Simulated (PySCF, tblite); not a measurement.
# C4H8Se2Si: geometry, infrared bands and NMR shifts

Aim: predict the infrared bands and NMR shifts of C4H8Se2Si (`C#CC[Se][SiH2][Se]C`).

Programs: tblite 0.8.0 and PySCF 2.14.0, with density-fitted response routines of our own. Each step states its level of theory. These are calculated values for one molecule in the gas phase, unless marked as measured. Atoms are numbered from 0 throughout.

## Step 1: The starting structure

15 atoms, charge 0, multiplicity 1; geometry from: force field or distance geometry start.

Bonds of the start (Å): C0–C1 1.22, C1–C2 1.48, C2–Se3 1.94, Se3–Si4 2.29, Si4–Se5 2.30, Se5–C6 1.97, C0–H7 1.07, C2–H8 1.11, C2–H9 1.10, Si4–H10 1.45, Si4–H11 1.48, C6–H12 1.10, C6–H13 1.12, C6–H14 1.11.

## Step 2: Relaxing the molecule with GFN2-xTB

Job settings and geometry (Å):

```
{"job": {"kind": "relax", "xc": "GFN2-xTB", "basis": "xTB"}, "charge": 0, "multiplicity": 1}
C     -3.257700     1.020900     1.079800
C     -2.880700     0.099900     0.382200
C     -2.374700    -1.016000    -0.442700
Se    -1.035300    -1.895500     0.649000
Si     0.619000    -0.330100     0.880200
Se     1.457200     0.004300    -1.237000
C      3.406300    -0.206500    -1.055400
H     -3.601300     1.839400     1.679500
H     -3.195200    -1.730000    -0.674600
H     -1.939200    -0.577600    -1.356100
H      1.622200    -0.881300     1.764500
H     -0.012100     0.906300     1.402700
H      3.767800     0.728700    -0.608400
H      3.824500    -0.373800    -2.076300
H      3.594800    -1.086200    -0.409300
```

Command:

```bash
$ OMP_NUM_THREADS=1 python probes_run.py task.json out
```

The driver reads the jobs from task.json and runs them one after another.

Standard output:

```text
step      E/eV     max force
  0    -562.68009    1.802
  1    -562.75855    2.500
  2    -562.81326    1.745
  3    -562.84804    0.285
  4    -562.85675    0.274
  5    -562.87466    0.321
  6    -562.87989    0.206
  7    -562.88596    0.224
  8    -562.89021    0.282
  9    -562.89670    0.276
 10    -562.90215    0.222
 11    -562.90647    0.161
 12    -562.90975    0.146
 13    -562.91351    0.190
 14    -562.91873    0.271
 15    -562.92446    0.301
 16    -562.92827    0.207
 17    -562.93012    0.094
 18    -562.93127    0.074
 19    -562.93224    0.098
 20    -562.93342    0.126
 21    -562.93499    0.117
 22    -562.93677    0.109
 23    -562.93821    0.081
 24    -562.93918    0.071
 25    -562.94004    0.079
 26    -562.94121    0.097
 27    -562.94258    0.104
 28    -562.94365    0.071
 29    -562.94426    0.053
 30    -562.94467    0.052
 31    -562.94513    0.053
 32    -562.94563    0.057
 33    -562.94608    0.058
 34    -562.94647    0.051
 35    -562.94694    0.064
 36    -562.94756    0.077
 37    -562.94824    0.080
 38    -562.94885    0.093
 39    -562.94946    0.086
 40    -562.95020    0.071
 41    -562.95119    0.098
 42    -562.95244    0.110
 43    -562.95391    0.120
 44    -562.95550    0.102
 45    -562.95713    0.107
 46    -562.95886    0.139
 47    -562.96062    0.151
 48    -562.96208    0.112
 49    -562.96302    0.070
 50    -562.96362    0.072
 51    -562.96409    0.084
 52    -562.96478    0.086
 53    -562.96548    0.066
 54    -562.96631    0.075
 55    -562.96700    0.094
 56    -562.96844    0.120
 57    -562.97017    0.124
 58    -562.97202    0.097
 59    -562.97350    0.086
 60    -562.97423    0.122
 61    -562.97578    0.105
 62    -562.97700    0.091
 63    -562.97893    0.071
 64    -562.97974    0.063
 65    -562.98046    0.069
 66    -562.98090    0.051
 67    -562.98136    0.041
 68    -562.98186    0.043
 69    -562.98231    0.053
 70    -562.98275    0.052
 71    -562.98323    0.056
 72    -562.98378    0.060
 73    -562.98425    0.059
 74    -562.98470    0.058
 75    -562.98511    0.052
 76    -562.98554    0.056
 77    -562.98591    0.048
 78    -562.98628    0.080
 79    -562.98656    0.038
 80    -562.98681    0.057
 81    -562.98708    0.040
 82    -562.98747    0.054
 83    -562.98799    0.109
 84    -562.98869    0.138
 85    -562.98948    0.130
 86    -562.99028    0.083
 87    -562.99109    0.080
 88    -562.99195    0.114
 89    -562.99299    0.152
 90    -562.99430    0.206
 91    -562.99582    0.088
 92    -562.99730    0.256
 93    -562.99792    0.063
 94    -562.99880    0.238
 95    -562.99941    0.047
 96    -562.99980    0.028
 97    -563.00019    0.053
 98    -563.00036    0.032
 99    -563.00048    0.018
100    -563.00054    0.016
101    -563.00064    0.028
102    -563.00078    0.037
103    -563.00106    0.048
104    -563.00146    0.045
105    -563.00190    0.053
106    -563.00231    0.056
107    -563.00274    0.101
108    -563.00339    0.122
109    -563.00446    0.126
110    -563.00580    0.109
111    -563.00692    0.078
112    -563.00767    0.114
113    -563.00820    0.100
114    -563.00857    0.101
115    -563.00882    0.039
116    -563.00899    0.031
117    -563.00912    0.037
118    -563.00923    0.035
119    -563.00943    0.040
120    -563.00966    0.029
121    -563.00986    0.034
122    -563.01007    0.033
123    -563.01028    0.033
124    -563.01044    0.030
125    -563.01056    0.020
126    -563.01066    0.019
127    -563.01078    0.028
128    -563.01096    0.042
129    -563.01134    0.069
130    -563.01192    0.090
131    -563.01275    0.098
132    -563.01373    0.126
133    -563.01452    0.132
134    -563.01506    0.318
135    -563.01629    0.046
136    -563.01700    0.043
137    -563.01802    0.120
138    -563.01846    0.133
139    -563.01901    0.061
140    -563.01954    0.060
141    -563.02004    0.072
142    -563.02061    0.057
143    -563.02089    0.100
144    -563.02126    0.083
145    -563.02164    0.039
146    -563.02188    0.061
147    -563.02208    0.071
148    -563.02228    0.048
149    -563.02245    0.053
150    -563.02262    0.034
151    -563.02283    0.046
152    -563.02298    0.072
153    -563.02310    0.067
154    -563.02320    0.045
155    -563.02329    0.019
156    -563.02338    0.018
157    -563.02345    0.027
158    -563.02349    0.017
159    -563.02352    0.009
```

Along the way: (not every step is listed)

```
step  energy from step 0 (eV)  largest force (eV/Å)
   0                   0.0000                1.8016
   1                  -0.0785                2.5002
   2                  -0.1332                1.7449
   3                  -0.1680                0.2851
   4                  -0.1767                0.2745
   5                  -0.1946                0.3211
   6                  -0.1998                0.2061
   7                  -0.2059                0.2238
   8                  -0.2101                0.2822
  22                  -0.2567                0.1094
  36                  -0.2675                0.0774
  50                  -0.2835                0.0723
  64                  -0.2997                0.0630
  78                  -0.3062                0.0801
  92                  -0.3172                0.2560
 106                  -0.3222                0.0559
 120                  -0.3296                0.0286
 134                  -0.3350                0.3176
 148                  -0.3422                0.0477
 154                  -0.3431                0.0453
 155                  -0.3432                0.0186
 156                  -0.3433                0.0178
 157                  -0.3434                0.0267
 158                  -0.3434                0.0174
 159                  -0.3434                0.0093
```

Distances of close pairs at the start and the end, largest changes first:

```
   bond  before (Å)  after (Å)  change (Å)
 C2–Se3       1.939      2.001      +0.062
  C1–C2       1.477      1.433      -0.044
 C6–H13       1.116      1.086      -0.029
Si4–Se5       2.302      2.279      -0.023
  C0–H7       1.071      1.049      -0.022
 C6–H14       1.108      1.086      -0.021
 Se5–C6       1.969      1.948      -0.021
  C2–H8       1.112      1.092      -0.020
```

The final coordinates are the input of the step that follows.

## Step 3: Infrared spectrum with GFN2-xTB

Job settings and geometry (Å):

```
{"job": {"kind": "ir", "xc": "GFN2-xTB", "basis": "xTB"}, "charge": 0, "multiplicity": 1}
C     -2.468899     1.401456     0.362380
C     -2.428268     0.233340     0.097774
C     -2.331852    -1.169054    -0.181518
Se    -1.269723    -2.127514     1.218042
Si     0.674062    -0.986995     0.953973
Se     0.962506    -0.310240    -1.202505
C      2.776947     0.348226    -0.940243
H     -2.531192     2.429218     0.562275
H     -3.314177    -1.645528    -0.180399
H     -1.824669    -1.348793    -1.134849
H      1.737512    -1.922056     1.313130
H      0.707980     0.193463     1.819901
H      2.770481     1.129432    -0.185306
H      3.116912     0.751185    -1.890138
H      3.417967    -0.473806    -0.634429
```

Standard output:

```text
mode    cm-1     km/mol
  1      25.1      5.29
  2      33.4      0.33
  3      50.3      1.60
  4      87.0      1.86
  5     121.3      0.44
  6     134.8      0.06
  7     141.4      0.83
  8     164.1      0.10
  9     289.3      0.42
 10     350.2     17.29
 11     362.7      0.69
 12     416.9     56.96
 13     432.7     37.76
 14     535.8      7.71
 15     547.5      0.70
 16     572.6      4.65
 17     634.2      5.55
 18     648.8    711.29
 19     671.5     29.08
 20     758.4    262.89
 21     816.3      1.32
 22     892.7     18.70
 23     893.2      7.66
 24     999.7      0.87
 25    1088.4      1.61
 26    1156.5     16.45
 27    1293.8     11.82
 28    1382.9      7.50
 29    1435.6      4.50
 30    1441.0      8.70
 31    2232.8    215.46
 32    2267.5    180.44
 33    2271.8      2.85
 34    2910.7     16.36
 35    2955.8      4.45
 36    3012.8      5.73
 37    3022.5     12.70
 38    3033.2      8.53
 39    3398.1      8.69
```

Which atoms move in the most intense modes:

```
cm⁻¹  km/mol                         atoms
 417    57.0            Si4 74 %, Se3 13 %
 433    37.8  H11 42 %, H10 40 %, Si4 16 %
 649   711.3            H11 48 %, H10 42 %
 672    29.1              H7 72 %, C2 11 %
 758   262.9            H10 50 %, H11 46 %
 893    18.7   H12 41 %, H13 38 %, C6 14 %
2233   215.5                      H11 95 %
2268   180.4                      H10 95 %
```

## Step 4: Shielding tensors: PBE0/pcSseg-1

Same as in step 3 but for these lines:

```diff
@@ -1,2 +1,2 @@
-{"job": {"kind": "ir", "xc": "GFN2-xTB", "basis": "xTB"}, "charge": 0, "multiplicity": 1}
+{"job": {"kind": "nmr", "xc": "PBE0", "basis": "pcSseg-1"}, "charge": 0, "multiplicity": 1}
 C     -2.468899     1.401456     0.362380
```

With the program's defaults for keys left out, this is: GIAO PBE0/pcSseg-1 NMR shielding, non-relativistic, gas phase.

Standard output:

```text
coarse grid: 61576 points
cycle   1  E = -5248.3277554732  dE = -1.362e+00  |g| = 9.789e-01  |ddm| = 4.014e+00
cycle   2  E = -5248.3386038737  dE = -1.085e-02  |g| = 5.958e-01  |ddm| = 9.374e-01
cycle   3  E = -5248.3713688480  dE = -3.276e-02  |g| = 2.063e-01  |ddm| = 5.402e-01
cycle   4  E = -5248.3790936165  dE = -7.725e-03  |g| = 1.076e-01  |ddm| = 2.351e-01
cycle   5  E = -5248.3818408188  dE = -2.747e-03  |g| = 1.989e-02  |ddm| = 8.278e-02
cycle   6  E = -5248.3819509100  dE = -1.101e-04  |g| = 4.062e-03  |ddm| = 2.384e-02
cycle   7  E = -5248.3819549872  dE = -4.077e-06  |g| = 9.788e-04  |ddm| = 4.147e-03
final grid: 125888 points
cycle   8  E = -5248.3820124459  dE =  9.236e-09  |g| = 1.123e-03  |ddm| = 3.463e-03
cycle   9  E = -5248.3820121708  dE =  2.751e-07  |g| = 1.536e-03  |ddm| = 2.512e-03
cycle  10  E = -5248.3820127578  dE = -5.870e-07  |g| = 3.890e-04  |ddm| = 1.427e-03
cycle  11  E = -5248.3820127952  dE = -3.732e-08  |g| = 4.716e-05  |ddm| = 2.943e-04
cycle  12  E = -5248.3820127956  dE = -4.438e-10  |g| = 1.009e-05  |ddm| = 5.092e-05
converged SCF energy = -5248.3820127956

GIAO shielding tensors (ppm)
atom      isotropic    diamagn.    paramagn.     s11        s22        s33       span
  0 C      103.876     258.365    -154.489     35.064     46.700    229.864    194.799
  1 C      101.562     265.299    -163.737     -4.058     10.785    297.959    302.017
  2 C      169.011     249.195     -80.184    156.139    171.339    179.554     23.414
  3 Se    1821.139    3000.568   -1179.429   1370.039   1652.706   2440.671   1070.633
  4 Si     359.403     878.833    -519.430    303.224    351.880    423.105    119.880
  5 Se    2092.585    3003.669    -911.085   1804.327   1919.822   2553.605    749.278
  6 C      178.576     247.902     -69.327    169.838    172.217    193.672     23.833
  7 H       29.649      34.652      -5.003     24.346     25.297     39.304     14.958
  8 H       28.739      26.698       2.041     21.723     26.763     37.730     16.007
  9 H       28.310      30.468      -2.158     23.713     27.207     34.011     10.298
 10 H       26.235      28.494      -2.259     21.646     24.730     32.329     10.683
 11 H       25.874      29.498      -3.623     21.088     24.612     31.922     10.834
 12 H       29.749      30.087      -0.338     22.764     27.474     39.009     16.245
 13 H       29.771      28.576       1.195     23.029     26.402     39.881     16.852
 14 H       29.655      28.517       1.138     22.694     27.196     39.075     16.381
```

Wall time 77 s (1 thread of Arm Neoverse N1, shared host); peak memory 0.98 GiB.

The references, computed at this level on geometries of the same kind, shield at (ppm): ¹H TMS 31.72, ¹³C TMS 186.9, ²⁹Si TMS 349.2, ⁷⁷Se Me2Se 1758. Their shielding less the atom's gives the shift. The references are single molecules in the gas phase. Atoms listed in one row are averaged.

```
        atoms                                     environment  σ (ppm)  δ (ppm)
           C1                                   alkyne carbon    101.6     85.4
           C0                          terminal alkyne carbon    103.9     83.0
           C2                propargylic sp3 CH2 bonded to Se    169.0     17.9
           C6                      methyl carbon bonded to Se    178.6      8.3
     H10, H11            hydrogen on a silicon bonded to 2 Se    26.05     5.66
       H8, H9  hydrogen on a propargylic sp3 CH2 bonded to Se    28.52     3.19
           H7            hydrogen on a terminal alkyne carbon    29.65     2.07
H12, H13, H14        hydrogen on a methyl carbon bonded to Se    29.72     1.99
          Se3                        selenium bonded to C, Si     1821      -63
          Se5                        selenium bonded to C, Si     2093     -334
          Si4                     silicon bonded to 2 Se, 2 H    359.4    -10.2
```

Charges from the same density, by scheme (e):

```
atoms  Mulliken    IAO  Hirshfeld  ESP fit
   C0     -0.32  -0.23      -0.11    -0.59
   C1      0.20  -0.03      -0.05     0.33
   C2     -0.27  -0.36      -0.06    -0.69
  Se3     -0.33  -0.08      -0.03    -0.04
  Si4      0.66   0.50       0.23    -0.04
  Se5     -0.39  -0.09      -0.04    -0.14
   C6     -0.34  -0.53      -0.13    -0.42
```

Mayer bond orders: C0–C1 2.54, C1–C2 1.02, C2–Se3 1.04, Se3–Si4 0.95, Si4–Se5 0.94, Se5–C6 1.02.

## Step 5: Outcome

```
                                                              quantity                       value
                             strongest single infrared mode (GFN2-xTB)        649 cm⁻¹, 711 km/mol
                                          zero-point energy (GFN2-xTB)               62.2 kcal/mol
                                ¹³C shifts against TMS (PBE0/pcSseg-1)   85.4, 83.0, 17.9, 8.3 ppm
¹H shifts against TMS (PBE0/pcSseg-1, means over atoms taken as alike)  5.66, 3.19, 2.07, 1.99 ppm
                             ⁷⁷Se shifts against Me2Se (PBE0/pcSseg-1)               -63, -334 ppm
                               ²⁹Si shifts against TMS (PBE0/pcSseg-1)                   -10.2 ppm
```

What this shows: Relaxing lowered the energy by 0.343 eV in 159 steps; the close pair that moved most is C2–Se3, from 1.939 to 2.001 Å. All 39 modes are real, so the xTB geometry is a minimum. The strongest single mode, at 649 cm⁻¹, moves mainly H11 and H10. Unscaled tight-binding wavenumbers are off by several per cent, some by more. Its intensities can rank the bands wrongly. At PBE0/pcSseg-1: The widest tensor belongs to Se3: span 1071 ppm, with a paramagnetic part of -1179 ppm. Spin-orbit coupling is left out, which matters for shieldings and couplings at and beside the heavy atoms.
